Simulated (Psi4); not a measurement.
# GaF (SMILES [F][Ga]) at B3LYP/cc-pVTZ (sweep point 4)

What is the vertical ionisation energy of GaF at B3LYP/cc-pVTZ (sweep point 4)? 

The results are computed with Psi4 1.11.

4 further runs of the same task are left out: 4 set aside as unsound or not needed.

### 1 Starting point

The species is GaF (2 atoms), meant as a singlet with charge 0. As SMILES, `[F][Ga]`. Geometry: a GFN2-xTB relaxation, a rough one for these elements and not checked as a minimum.

Bond lengths: F1–Ga2 1.799 Å.

### 2 A single-point energy at B3LYP/cc-pVTZ (sweep point 4)

job.py

```python
import psi4

psi4.set_memory('1600 MB')
psi4.set_num_threads(1)
psi4.core.set_output_file('psi4.out', False)

m = psi4.geometry("""
0 1
F      0.00000000     0.00000000     0.00000000
Ga     0.00000000     0.00000000     3.39990076
units bohr
symmetry c1
""")

psi4.set_options({
    'basis': 'cc-pVTZ',
    'puream': True,
    'scf_type': 'pk',
    'dft_radial_points': 99,
    'dft_spherical_points': 590,
    'd_convergence': 1e-05,
    'e_convergence': 1e-05,
})

e_tot = psi4.energy("b3lyp")
print(f'total energy {e_tot:.8f} hartree = {e_tot * 27.211386:.5f} eV')
```

The run is started by

```sh
$ python job.py
```

psi4.out:

```text
[...]
  Running in c1 symmetry.
[...]
  Nuclear repulsion =   82.061218751573207
[...]
  Multiplicity = 1
[...]
  Nalpha       = 20
  Nbeta        = 20
[...]
    Number of basis functions: 73
[...]
   @RKS iter   1: -2023.88457156632876   -2.84796e+00   2.46988e-02 DIIS/ADIIS
[...]
   @RKS iter   8: -2024.88168690935026   -5.06209e-08   6.44748e-07 DIIS
[...]
    Orbital Energies [Eh]
    ---------------------
    Doubly Occupied:
       1A   -372.578842     2A    -45.939776     3A    -40.692037
       4A    -40.692037     5A    -40.689420     6A    -24.614907
       7A     -5.510081     8A     -3.793555     9A     -3.793555
      10A     -3.786095    11A     -1.107388    12A     -0.847587
      13A     -0.847587    14A     -0.842159    15A     -0.842159
      16A     -0.837276    17A     -0.438432    18A     -0.368739
      19A     -0.368739    20A     -0.283272
[...]
  @RKS Final Energy: -2024.88168690935026
   => Energetics <=
    Nuclear Repulsion Energy =             82.0612187515732074
    One-Electron Energy =               -2987.6009757989090758
    Two-Electron Energy =                 949.5368923276836313
    DFT Exchange-Correlation Energy =     -68.8788221896978428
    Empirical Dispersion Energy =           0.0000000000000000
    VV10 Nonlocal Energy =                  0.0000000000000000
    Total Energy =                      -2024.8816869093500372
[...]
 Multipole Moments:
 ------------------------------------------------------------------------------------
     Multipole            Electronic (a.u.)      Nuclear  (a.u.)        Total (a.u.)
 ------------------------------------------------------------------------------------
 L = 1.  Multiply by 2.5417464519 to convert [e a0] to [Debye]
 Dipole X            :          0.0000000            0.0000000            0.0000000
 Dipole Y            :          0.0000000            0.0000000            0.0000000
 Dipole Z            :          2.1040406           -1.2134090            0.8906316
 Magnitude           :                                                    0.8906316
[...]
```

On the terminal:

```text
total energy -2024.88168691 hartree = -55099.83719 eV
```

It took 10 s on 1 thread of Intel Xeon Gold 6455B (Sapphire Rapids), shared host; peak memory 1.3 GiB.

### 3 The doublet cation at the same level

run.py

```python
import psi4

psi4.set_memory('1600 MB')
psi4.set_num_threads(1)
psi4.set_output_file('psi4.out', False)

m = psi4.geometry("""
1 2
F      0.00000000     0.00000000     0.00000000
Ga     0.00000000     0.00000000     3.39990076
units bohr
symmetry c1
""")

psi4.set_options({
    'reference': 'uks',
    'puream': True,
    'scf_type': 'pk',
    'dft_radial_points': 99,
    'dft_spherical_points': 590,
    'd_convergence': 1e-05,
    'e_convergence': 1e-05,
    'maxiter': 150,
})

e_tot = psi4.energy("b3lyp/cc-pVTZ", molecule=m)
print(f'b3lyp/cc-pVTZ energy: {e_tot:.10f} Eh')
for k, v in sorted(psi4.core.scalar_variables().items()):
    print(f'{k:45s} {v:18.10f}')
```

The run is started by

```sh
$ python run.py
```

psi4.out:

```text
[...]
  Running in c1 symmetry.
[...]
  Nuclear repulsion =   82.061218751573207
[...]
  Multiplicity = 2
[...]
  Nalpha       = 20
  Nbeta        = 19
[...]
    Number of basis functions: 73
[...]
   @UKS iter   1: -2023.59788021535132   -2.56127e+00   2.41310e-02 ADIIS/DIIS
[...]
   @UKS iter   7: -2024.49075639517832   -4.14731e-06   2.63536e-06 DIIS
[...]
   @S^2 Observed:                7.548988228E-01
[...]
    Orbital Energies [Eh]
    ---------------------
    Alpha Occupied:
       1A   -372.934389     2A    -46.291230     3A    -41.043620
       4A    -41.043620     5A    -41.041536     6A    -24.942729
       7A     -5.865253     8A     -4.148360     9A     -4.148360
      10A     -4.141628    11A     -1.422608    12A     -1.201099
      13A     -1.201099    14A     -1.196318    15A     -1.196318
      16A     -1.190839    17A     -0.758748    18A     -0.665550
      19A     -0.665550    20A     -0.610081
    Alpha Virtual:
      21A     -0.332957    22A     -0.332957    23A     -0.236626
      24A     -0.117771    25A     -0.040412    26A     -0.040412
[...]
  @UKS Final Energy: -2024.49075639517832
   => Energetics <=
    Nuclear Repulsion Energy =             82.0612187515732074
    One-Electron Energy =               -2974.0779511284677028
    Two-Electron Energy =                 936.1594486058265829
    DFT Exchange-Correlation Energy =     -68.6334726241102402
    Empirical Dispersion Energy =           0.0000000000000000
    VV10 Nonlocal Energy =                  0.0000000000000000
    Total Energy =                      -2024.4907563951783231
[...]
 Multipole Moments:
 ------------------------------------------------------------------------------------
     Multipole            Electronic (a.u.)      Nuclear  (a.u.)        Total (a.u.)
 ------------------------------------------------------------------------------------
 L = 1.  Multiply by 2.5417464519 to convert [e a0] to [Debye]
 Dipole X            :         -0.0000000            0.0000000           -0.0000000
 Dipole Y            :         -0.0000000            0.0000000           -0.0000000
 Dipole Z            :          2.6825668           -1.2134090            1.4691578
 Magnitude           :                                                    1.4691578
[...]
```

The script printed:

```text
b3lyp/cc-pVTZ energy: -2024.4907563952 Eh
CURRENT ENERGY                                  -2024.4907563952
CURRENT REFERENCE ENERGY                        -2024.4907563952
DD SOLVATION ENERGY                                 0.0000000000
DFT FUNCTIONAL TOTAL ENERGY                     -2024.4907563952
DFT TOTAL ENERGY                                -2024.4907563952
DFT VV10 ENERGY                                     0.0000000000
DFT XC ENERGY                                     -68.6334726241
GRID ELECTRONS ALPHA                               19.9999998099
GRID ELECTRONS BETA                                18.9999998286
GRID ELECTRONS TOTAL                               38.9999996385
NUCLEAR REPULSION ENERGY                           82.0612187516
ONE-ELECTRON ENERGY                             -2974.0779511285
PCM POLARIZATION ENERGY                             0.0000000000
PE ENERGY                                           0.0000000000
SCF ITERATION ENERGY                            -2024.4907563952
SCF ITERATIONS                                      7.0000000000
SCF TOTAL ENERGY                                -2024.4907563952
TWO-ELECTRON ENERGY                               936.1594486058
XC GRID RADIAL POINTS                              99.0000000000
XC GRID SPHERICAL POINTS                          590.0000000000
XC GRID TOTAL POINTS                           111333.0000000000
```

Run time: 11 s. Hardware: 1 thread of Intel Xeon Gold 6455B (Sapphire Rapids), shared host; peak memory 1.3 GiB.

### 4 Outcome

Level: B3LYP/cc-pVTZ (sweep point 4).

```
                                          quantity           value
                         singlet GaF: total energy  -2024.88169 Eh
                        singlet GaF: dipole moment          2.26 D
                          singlet GaF: HOMO energy        -7.71 eV
                          singlet GaF: LUMO energy        -1.66 eV
                        singlet GaF: HOMO–LUMO gap         6.05 eV
                      doublet cation: total energy  -2024.49076 Eh
doublet cation: HOMO energy (highest over α and β)       -16.60 eV
 doublet cation: LUMO energy (lowest over α and β)       -13.63 eV
                              doublet cation: ⟨S²⟩           0.755
vertical ionisation energy (to the doublet cation)       10.638 eV
```

**Reading.** The vertical ionisation energy comes to 10.64 eV (245 kcal/mol). The negative HOMO energy of the first species, 7.71 eV, lies 2.93 eV below that difference.
